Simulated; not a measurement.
**SiSe (SMILES [Si][Se]) at 4 levels**

Aim: a comparison of 4 runs (SVWN5/STO-3G, UPBE0/STO-3G, CCSDT/STO-3G, CCSD(T)/STO-3G) of SiSe. 

Program for the calculation: unnamed code.

48 further runs of the same task are left out: 13 that didn't finish, 35 set aside as unsound or not needed.

## Step 1: The molecule

SiSe: 2 atoms, total charge 0, spin state singlet. As SMILES, `[Si][Se]`. The Se2–Si1 distance was set to 2.656 Å, away from the relaxed value.

Bond lengths: Si1–Se2 2.656 Å.

## Step 2: A single-point energy at SVWN5/STO-3G (run 1)

Input file in.yaml:

```yaml
crystal:
  periodic: [false, false, false]
  atoms:
    - {symbol: Si, position_ang: [0.000000, 0.000000, -0.531170]}
    - {symbol: Se, position_ang: [0.000000, 0.000000, 2.124530]}
basis:
  gaussian: {orbitals: STO-3G}
hamiltonian: {xc: {name: SVWN5}}
accuracy: high
```

Run with:

```
$ dft run in.yaml --threads 1 --pin off --max-ram 2610MiB --events-out events.jsonl --progress --plain --runs-dir runs
```

Output:

```text
Warning: RAYON_NUM_THREADS=1 ignored (pool sized by the plan → 1); use --threads N
Functional definition: SVWN5
  name "SVWN5"
  exchange = slater_x
  correlation = vwn5_c
354 factors; integrals over basis functions are off by at most 1.1e-8 eV
mean field evaluation 1: about -72264.8956 eV, gradient 3.3e1 eV
mean field evaluation 2: about -72152.0903 eV, gradient 6.3e1 eV
mean field evaluation 4: about -72258.4409 eV, gradient 3.3e1 eV
mean field evaluation 8: about -72276.0154 eV, gradient 3.6e-2 eV
mean field evaluation 16: about -72275.9867 eV, gradient 2.5e-9 eV
mean field -72275.98670633 eV, -2656.0935210341 hartree, gradient 2.5e-9 eV, S^2 0.000000; 0 other end points of the search recorded, 0 dependent functions left out
reference -72275.98670787 eV, -2656.0935210909 hartree; 24, 24 occupied and 3, 3 virtual orbitals, 354 factors
Total energy: -72275.98670787 eV, -2656.0935210909 hartree
```

Run time: 0.7 s. Hardware: 1 thread of Arm Neoverse V1, shared host.

## Step 3: The energy at UPBE0/STO-3G (run 2)

Changes to in.yaml since step 2:

```diff
@@ -6,4 +6,9 @@
 basis:
-  gaussian: {orbitals: STO-3G}
-hamiltonian: {xc: {name: SVWN5}}
+  gaussian:
+    orbitals: STO-3G
+total_charge: 0
+magnetization:
+  spin_polarized: true
+hamiltonian:
+  xc: {name: PBE0}
 accuracy: high
```

Run with:

```
$ dft run in.yaml --threads 1 --pin off --max-ram 2610MiB --events-out events.jsonl --progress --plain --runs-dir runs
```

Output, shortened:

```text
Warning: RAYON_NUM_THREADS=1 ignored (pool sized by the plan → 1); use --threads N
Functional definition: PBE0
  name "PBE0"
[...]
354 factors; integrals over basis functions are off by at most 1.1e-8 eV
[...]
mean field -72397.35723089 eV, -2660.5538055441 hartree, gradient 6.0e-8 eV, S^2 0.543427; 9 other end points of the search recorded, 0 dependent functions left out
reference -72397.35723213 eV, -2660.5538055894 hartree; 24, 24 occupied and 3, 3 virtual orbitals, 354 factors
Total energy: -72397.35723213 eV, -2660.5538055894 hartree
```

Wall time 7.5 s (1 thread of Arm Neoverse V1, shared host); peak memory 0.13 GiB.

Run 3 isn't shown in full; the table further down has it.

## Step 4: A single-point energy at CCSD(T)/STO-3G (run 4)

Input file molecule.yaml:

```yaml
crystal:
  periodic: [false, false, false]
  atoms:
    - {symbol: Si, position_ang: [0.000000, 0.000000, -0.531170]}
    - {symbol: Se, position_ang: [0.000000, 0.000000, 2.124530]}
basis:
  gaussian:
    orbitals: STO-3G
magnetization:
  spin_polarized: false
  initial_magnetization: 0
correlation:
  method: ccsd_t
  frozen_orbitals: {Se: 9, Si: 5}
accuracy: high
scf:
  omitted_lower_state_checks: [cluster_reference, increment]
```

Run with:

```
$ dft run molecule.yaml --threads 1 --pin off --max-ram 2610MiB --events-out events.jsonl --progress --plain --runs-dir runs
```

Output:

```text
Warning: RAYON_NUM_THREADS=1 ignored (pool sized by the plan → 1); use --threads N
[... 15 lines left out ...]
14 core orbitals not correlated: weight in the atoms' cores, before any rotation towards them, 1.000 or more for the frozen orbitals, at most 0.000 for the correlated occupied ones
[... 28 lines left out ...]
Total energy: -72359.00373824 eV, -2659.1443406862 hartree
Checks for a lower state left out: cluster_reference, increment
```

It took 0.54 s on 1 thread of Arm Neoverse V1, shared host.

## Step 5: All runs side by side

| run | level | frozen core orbitals | energy (Eh) | wall time |
| --- | --- | --- | --- | --- |
| 1 | SVWN5/STO-3G | – | -2656.093521 | 0.7 s |
| 2 | UPBE0/STO-3G | – | -2660.553806 | 7.5 s |
| 3 | CCSDT/STO-3G | 14 | -2659.141514 | 0.87 s |
| 4 | CCSD(T)/STO-3G | 14 | -2659.144341 | 0.54 s |

## Step 6: Results

| quantity | value |
| --- | --- |
| run 4: total energy | -2659.14434 Eh |
| run 4: correlation energy (14 core orbitals frozen) | -141.0 mEh |
| run 4: (T) correction | -33.70 mEh |
| run 4: T1 diagnostic | 0.101 |

In words: Totals of different functionals can't be ranked against each other. In run 4 the T1 diagnostic is large, so a single reference may not serve. In runs 3, 4 the log says that unrestricted orbitals would lower the reference, so the values rest on an unstable closed-shell determinant (other closed-shell runs at this shape may share the fault). In runs 1, 2, 3, 4 the basis is minimal, so the values are rough. Spin contamination of the reference: run 2 ⟨S²⟩ = 0.54. All runs together took 9.6 s, the longest 7.5 s.
